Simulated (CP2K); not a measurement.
# AlH2IO (SMILES [OH][AlH][I]), step by step

Aim: a geometry optimisation (singlet AlH2IO, PM6), then energy and forces (doublet AlH2IO+, PM6), then a geometry optimisation (doublet AlH2IO+, PM6), then energy and forces (singlet AlH2IO, PM6) of AlH2IO and its partners. 

Program for the calculation: CP2K 2026.2.

### 1 The system as given

AlH2IO has 5 atoms, charge 0, and is taken as a singlet. SMILES: `[OH][AlH][I]`. Geometry: a GFN2-xTB relaxation, a rough one for these elements and not checked as a minimum. The run starts from this shape.

Bond lengths: O1–Al2 1.635 Å, Al2–I3 2.513 Å, O1–H4 0.948 Å, Al2–H5 1.508 Å. Angles: O1–Al2–I3 124.5°, O1–Al2–H5 116.8°, I3–Al2–H5 118.7°, Al2–O1–H4 178.6°.

### 2 A geometry optimisation at PM6 (run 1)

Input file molecule.xyz:

```xyz
5

O     -1.073800    -0.445720    -0.371210
Al     0.272900     0.311170     0.164150
I      2.556200    -0.735500     0.251260
H     -1.866710    -0.864850    -0.677590
H      0.111400     1.734900     0.633390
```

Input file gas.inp:

```
&GLOBAL
  PROJECT_NAME gas
  RUN_TYPE GEO_OPT
  PRINT_LEVEL LOW
&END GLOBAL

&FORCE_EVAL
  METHOD Quickstep
  &DFT
    &QS
      METHOD PM6
      EPS_DEFAULT 1.0E-10
      &SE
        &COULOMB
          CUTOFF [angstrom] 50
          RC_RANGE [angstrom] 0
        &END COULOMB
        &EXCHANGE
          CUTOFF [angstrom] 50
          RC_RANGE [angstrom] 0
        &END EXCHANGE
      &END SE
    &END QS
    # cluster boundary conditions
    &POISSON
      PERIODIC NONE
      POISSON_SOLVER ANALYTIC
    &END POISSON
    &SCF
      SCF_GUESS ATOMIC
      EPS_SCF 1.0E-06
      MAX_SCF 100
      ADDED_MOS 2
      &DIAGONALIZATION
        ALGORITHM STANDARD
      &END DIAGONALIZATION
      &MIXING
        METHOD DIRECT_P_MIXING
        ALPHA 0.4
      &END MIXING
    &END SCF
    # extra output
    &PRINT
      &MOMENTS
        PERIODIC F
        REFERENCE COM
        MAX_MOMENT 1
      &END MOMENTS
      &MULLIKEN OFF
      &END MULLIKEN
      &HIRSHFELD OFF
      &END HIRSHFELD
    &END PRINT
  &END DFT
  # structure
  &SUBSYS
    # vacuum box
    &CELL
      ABC 20.4 18.6 17.3
      PERIODIC NONE
    &END CELL
    &TOPOLOGY
      COORD_FILE_NAME molecule.xyz
      COORD_FILE_FORMAT XYZ
      &CENTER_COORDINATES
      &END CENTER_COORDINATES
    &END TOPOLOGY
  &END SUBSYS
&END FORCE_EVAL

&MOTION
  &GEO_OPT
    OPTIMIZER BFGS
    MAX_ITER 100
    MAX_FORCE 4.5E-04
    RMS_FORCE 3.0E-04
  &END GEO_OPT
  &PRINT
    &TRAJECTORY
      &EACH
        GEO_OPT 1
      &END EACH
    &END TRAJECTORY
    &FORCES ON
      &EACH
        GEO_OPT 1
      &END EACH
    &END FORCES
    &RESTART OFF
    &END RESTART
    &RESTART_HISTORY OFF
    &END RESTART_HISTORY
  &END PRINT
&END MOTION
```

The run is started by

```console
$ OMP_NUM_THREADS=1 cp2k.psmp -i gas.inp -o gas.out
```

Log:

```text
CP2K| version string:                                       CP2K version 2026.2
 CP2K| Input file name                                                   gas.inp

[... 342 lines left out ...]
 OPT| Convergence limit for RMS step size                           0.0015000000
[... 282 lines left out ...]
  *** SCF run converged in    15 steps ***
[... 271 lines left out ...]
 OPT| Total energy [hartree]                                      -22.7745329461
[... 257 lines left out ...]
 OPT| Convergence limit for RMS gradient                            0.0003000000
[... 273 lines left out ...]
 SE_DIPOLE| Moment [a.u.]           0.74472497      -0.90165021      -0.16855113
[... 234 lines left out ...]
 SE_DIPOLE| Derivative [a.u.]       0.00000000       0.00000000       0.00000000
[... 29 lines left out ...]
 -------------------------------------------------------------------------------
```

Run time: 1.1 s. Hardware: 1 thread of Arm Neoverse N1, shared host; peak memory 0.14 GiB.

The path in brief:

```
step  energy from the first frame kept (eV)  largest force (eV/Å)
   1                                 0.0000                2.2399
   2                                -0.0675                0.8518
   3                                -0.0986                0.5610
   4                                -0.1132                0.6171
   5                                -0.2067                1.1853
   6                                 0.0003                3.6577
   7                                -0.4757                1.2094
   8                                -0.4691                1.2822
   9                                -0.5767                1.1673
  10                                -0.6147                0.5832
  11                                -0.6373                0.6214
  12                                -0.6803                0.6154
  13                                -0.7044                0.4888
  14                                -0.7116                0.2311
  15                                -0.7131                0.1115
  16                                -0.7136                0.0318
  17                                -0.7138                0.0174
  18                                -0.7138                0.0090
  19                                -0.7138                0.0014
  20                                -0.7138                0.0014
```

After the run. Bond lengths: O1–Al2 1.739 Å, Al2–I3 2.504 Å, O1–H4 0.990 Å, Al2–H5 1.562 Å. Angles: O1–Al2–I3 113.9°, O1–Al2–H5 120.7°, I3–Al2–H5 125.4°, Al2–O1–H4 113.4°.

### 3 The doublet cation: energy and gradient at PM6 (run 2)

Input file molecule.xyz:

```xyz
5

O      8.946345     8.022759     8.196086
Al    10.130258     9.133646     8.820106
I     12.443027     8.183135     8.949543
H      8.034359     8.405306     8.150613
H      9.722292    10.580053     9.244164
```

Input file run.inp:

```
&GLOBAL
  PROJECT_NAME run
  RUN_TYPE ENERGY_FORCE
  PRINT_LEVEL MEDIUM
&END GLOBAL

&FORCE_EVAL
  METHOD QS
  &DFT
    CHARGE 1
    MULTIPLICITY 2
    SPIN_POLARIZED T
    &QS
      METHOD PM6
      EPS_DEFAULT 1.0E-10
      &SE
        &COULOMB
          CUTOFF [angstrom] 50
          RC_RANGE [angstrom] 0
        &END COULOMB
        &EXCHANGE
          CUTOFF [angstrom] 50
          RC_RANGE [angstrom] 0
        &END EXCHANGE
      &END SE
    &END QS
    ! no periodic images
    &POISSON
      PERIODIC NONE
      POISSON_SOLVER ANALYTIC
    &END POISSON
    ! self-consistent field
    &SCF
      SCF_GUESS ATOMIC
      EPS_SCF 1.0E-06
      MAX_SCF 150
      ADDED_MOS 4
      &DIAGONALIZATION
        ALGORITHM STANDARD
      &END DIAGONALIZATION
      &MIXING
        METHOD DIRECT_P_MIXING
        ALPHA 0.4
      &END MIXING
    &END SCF
    &PRINT
      &MOMENTS
        PERIODIC F
        REFERENCE COM
        MAX_MOMENT 1
      &END MOMENTS
      &MO ON
        ENERGIES T
        OCCUPATION_NUMBERS T
        NDIGITS 6
        &EACH
          QS_SCF 0
        &END EACH
        ADD_LAST NUMERIC
      &END MO
      &HIRSHFELD OFF
      &END HIRSHFELD
    &END PRINT
  &END DFT
  ! atoms, cell and kinds
  &SUBSYS
    &CELL
      ABC 20.4 18.6 17.1
      PERIODIC NONE
    &END CELL
    &TOPOLOGY
      COORD_FILE_NAME molecule.xyz
      COORD_FILE_FORMAT XYZ
      &CENTER_COORDINATES
      &END CENTER_COORDINATES
    &END TOPOLOGY
  &END SUBSYS
  ! extra output
  &PRINT
    &FORCES ON
    &END FORCES
  &END PRINT
&END FORCE_EVAL
```

The run is started by

```console
$ OMP_NUM_THREADS=1 cp2k.psmp run.inp > run.out
```

Log:

```text
CP2K| version string:                                       CP2K version 2026.2
 CP2K| Input file name                                                   run.inp

[... 174 lines left out ...]
  Step     Update method      Time    Convergence         Total energy    Change
[... 46 lines left out ...]
  Total energy [eV]:                                         -610.32199713301998
[... 38 lines left out ...]
 SE_DIPOLE| Dipole type                                             non-periodic
[... 1 line left out ...]
 SE_DIPOLE| Moment [Debye]          1.21009590      -2.61402794      -0.67592658
[... 42 lines left out ...]
 dbcsr_finalize                    1309 11.2    0.004    0.004    0.014    0.014
[... 2 lines left out ...]
 -------------------------------------------------------------------------------
```

Wall time 0.56 s (1 thread of Arm Neoverse N1, shared host); peak memory 0.14 GiB.

### 4 The doublet cation: a geometry optimisation at PM6 (run 3)

molecule.xyz is that of step 3.

Input file gas.inp:

```
&GLOBAL
  PROJECT gas
  RUN_TYPE GEO_OPT
  PRINT_LEVEL LOW
&END

&FORCE_EVAL
  METHOD Quickstep
  &DFT
    CHARGE 1
    MULTIPLICITY 2
    UNRESTRICTED_KOHN_SHAM T
    # Quickstep
    &QS
      METHOD PM6
      EPS_DEFAULT 1.0E-10
      &SE
        &COULOMB
          CUTOFF [angstrom] 50
          RC_RANGE [angstrom] 0
        &END
        &EXCHANGE
          CUTOFF [angstrom] 50
          RC_RANGE [angstrom] 0
        &END
      &END
    &END
    # isolated system
    &POISSON
      PERIODIC NONE
      POISSON_SOLVER ANALYTIC
    &END
    &SCF
      SCF_GUESS ATOMIC
      EPS_SCF 1.0E-06
      MAX_SCF 150
      ADDED_MOS 4
      &DIAGONALIZATION
        ALGORITHM STANDARD
      &END
      &MIXING
        METHOD DIRECT_P_MIXING
        ALPHA 0.4
      &END
    &END
    # extra output
    &PRINT
      &MOMENTS
        PERIODIC F
        REFERENCE COM
        MAX_MOMENT 1
      &END
      &MULLIKEN OFF
      &END
      &HIRSHFELD OFF
      &END
    &END
  &END
  # atoms, cell and kinds
  &SUBSYS
    &CELL
      ABC 20.4 18.6 17.1
      PERIODIC NONE
    &END
    &TOPOLOGY
      COORD_FILE_NAME molecule.xyz
      COORD_FILE_FORMAT XYZ
      &CENTER_COORDINATES
      &END
    &END
  &END
&END

# ionic moves
&MOTION
  &GEO_OPT
    OPTIMIZER BFGS
    MAX_ITER 100
    MAX_FORCE 4.5E-04
    RMS_FORCE 3.0E-04
  &END
  &PRINT
    &TRAJECTORY
      &EACH
        GEO_OPT 1
      &END
    &END
    &FORCES ON
      &EACH
        GEO_OPT 1
      &END
    &END
    &RESTART OFF
    &END
    &RESTART_HISTORY OFF
    &END
  &END
&END
```

The run is started by

```console
$ OMP_NUM_THREADS=1 cp2k.psmp gas.inp > gas.out
```

Log:

```text
CP2K| version string:                                       CP2K version 2026.2
 CP2K| Input file name                                                   gas.inp

[... 328 lines left out ...]
 OPT| Convergence limit for RMS gradient                            0.0003000000
[... 261 lines left out ...]
 OPT| Convergence limit for RMS step size                           0.0015000000
[... 242 lines left out ...]
 SE_DIPOLE| Derivative [a.u.]       0.00000000       0.00000000       0.00000000
[... 254 lines left out ...]
  Heat of formation [kcal/mol]:                               154.23455253693845
[... 207 lines left out ...]
 OPT| RMS gradient is converged                                               NO
[... 233 lines left out ...]
 SE_DIPOLE| Derivative [a.u.]       0.00000000       0.00000000       0.00000000
[... 29 lines left out ...]
 -------------------------------------------------------------------------------
```

It took 1.5 s on 1 thread of Arm Neoverse N1, shared host; peak memory 0.14 GiB.

The path in brief:

```
step  energy from the first frame kept (eV)  largest force (eV/Å)
   1                                 0.0000                1.9643
   2                                -0.1154                0.7169
   3                                -0.1700                0.4020
   4                                -0.2007                0.4484
   5                                -0.2145                0.4428
   6                                -0.2207                0.3247
   7                                -0.2252                0.1760
   8                                -0.2278                0.1134
   9                                -0.2295                0.0867
  10                                -0.2309                0.1446
  11                                -0.2320                0.1440
  12                                -0.2328                0.1027
  13                                -0.2333                0.0484
  14                                -0.2333                0.0178
  15                                -0.2334                0.0032
  16                                -0.2334                0.0032
```

After the run. Bond lengths: O1–Al2 1.686 Å, Al2–I3 2.782 Å, O1–H4 1.013 Å, Al2–H5 1.546 Å. Angles: O1–Al2–I3 93.5°, O1–Al2–H5 150.8°, I3–Al2–H5 115.7°, Al2–O1–H4 115.8°.

### 5 Energy and gradient at PM6 (run 4)

Input file molecule.xyz:

```xyz
5

O      9.024455     8.013701     8.070752
Al     9.852930     9.340781     8.698506
I     12.301004     8.019090     8.724257
H      8.031280     8.144979     7.918705
H      9.873172    10.799374     9.211375
```

Input file mol.inp:

```
&GLOBAL
  PROJECT_NAME mol
  RUN_TYPE ENERGY_FORCE
  PRINT_LEVEL MEDIUM
&END GLOBAL

&FORCE_EVAL
  METHOD QS
  &DFT
    &QS
      METHOD PM6
      EPS_DEFAULT 1.0E-10
      &SE
        &COULOMB
          CUTOFF [angstrom] 50
          RC_RANGE [angstrom] 0
        &END COULOMB
        &EXCHANGE
          CUTOFF [angstrom] 50
          RC_RANGE [angstrom] 0
        &END EXCHANGE
      &END SE
    &END QS
    &POISSON
      PERIODIC NONE
      POISSON_SOLVER ANALYTIC
    &END POISSON
    ! self-consistent field
    &SCF
      SCF_GUESS ATOMIC
      EPS_SCF 1.0E-06
      MAX_SCF 100
      ADDED_MOS 2
      &DIAGONALIZATION
        ALGORITHM STANDARD
      &END DIAGONALIZATION
      &MIXING
        METHOD DIRECT_P_MIXING
        ALPHA 0.4
      &END MIXING
    &END SCF
    &PRINT
      &MOMENTS
        PERIODIC F
        REFERENCE COM
        MAX_MOMENT 1
      &END MOMENTS
      &MO ON
        ENERGIES T
        OCCUPATION_NUMBERS T
        NDIGITS 6
        &EACH
          QS_SCF 0
        &END EACH
        ADD_LAST NUMERIC
      &END MO
      &HIRSHFELD OFF
      &END HIRSHFELD
    &END PRINT
  &END DFT
  &SUBSYS
    &CELL
      ABC 20.3 18.8 17.3
      PERIODIC NONE
    &END CELL
    &TOPOLOGY
      COORD_FILE_NAME molecule.xyz
      COORD_FILE_FORMAT XYZ
      &CENTER_COORDINATES
      &END CENTER_COORDINATES
    &END TOPOLOGY
  &END SUBSYS
  ! extra output
  &PRINT
    &FORCES ON
    &END FORCES
  &END PRINT
&END FORCE_EVAL
```

The run is started by

```console
$ OMP_NUM_THREADS=1 cp2k.psmp mol.inp > mol.out
```

Log:

```text
CP2K| version string:                                       CP2K version 2026.2
 CP2K| Input file name                                                   mol.inp

[... 184 lines left out ...]
  *** SCF run converged in    15 steps ***
[... 9 lines left out ...]
  Heat of formation [kcal/mol]:                               -39.56621114788823
[... 24 lines left out ...]
 SE_DIPOLE| Moment [a.u.]           2.16084947      -1.43026414      -0.06904758
[... 1 line left out ...]
 SE_DIPOLE| Derivative [a.u.]       0.00000000       0.00000000       0.00000000
[... 44 lines left out ...]
 -------------------------------------------------------------------------------
```

Wall time 0.46 s (1 thread of Arm Neoverse N1, shared host); peak memory 0.14 GiB.

### 6 Results

```
                                                               quantity           value
                                    run 1, PM6: total energy at the end    -22.77817 Eh
                                              run 1, PM6: dipole moment          3.01 D
                                          run 1, PM6: heat of formation  -54.4 kcal/mol
                                    doublet cation, run 2: total energy    -22.42892 Eh
              doublet cation, run 2: HOMO energy (highest over α and β)       -16.05 eV
               doublet cation, run 2: LUMO energy (lowest over α and β)        -9.09 eV
                               doublet cation, run 2: heat of formation  164.8 kcal/mol
                        doublet cation, run 2: largest force on an atom      3.380 eV/Å
                         doublet cation, run 3: total energy at the end    -22.44575 Eh
                               doublet cation, run 3: heat of formation  154.2 kcal/mol
                                               run 4, PM6: total energy    -22.75454 Eh
                                              run 4, PM6: dipole moment          6.59 D
                                                run 4, PM6: HOMO energy        -8.91 eV
                                                run 4, PM6: LUMO energy         0.36 eV
                                              run 4, PM6: HOMO–LUMO gap         9.27 eV
                                          run 4, PM6: heat of formation  -39.6 kcal/mol
                                   run 4, PM6: largest force on an atom      3.226 eV/Å
adiabatic ionisation energy (to the doublet cation, no zero-point term)        9.046 eV
```

What this shows: The adiabatic ionisation energy (to the doublet cation, no zero-point term) is 9.05 eV (873 kJ/mol). The largest force (run 4, PM6) is 3.23 eV/Å: the shape isn't a stationary point for this species at this level. The optimisation (run 1, PM6) took 19 steps. Mulliken charges (doublet cation, run 2) run from -0.60 on O1 to +0.75 on Al2. The optimisation (doublet cation, run 3) took 15 steps.
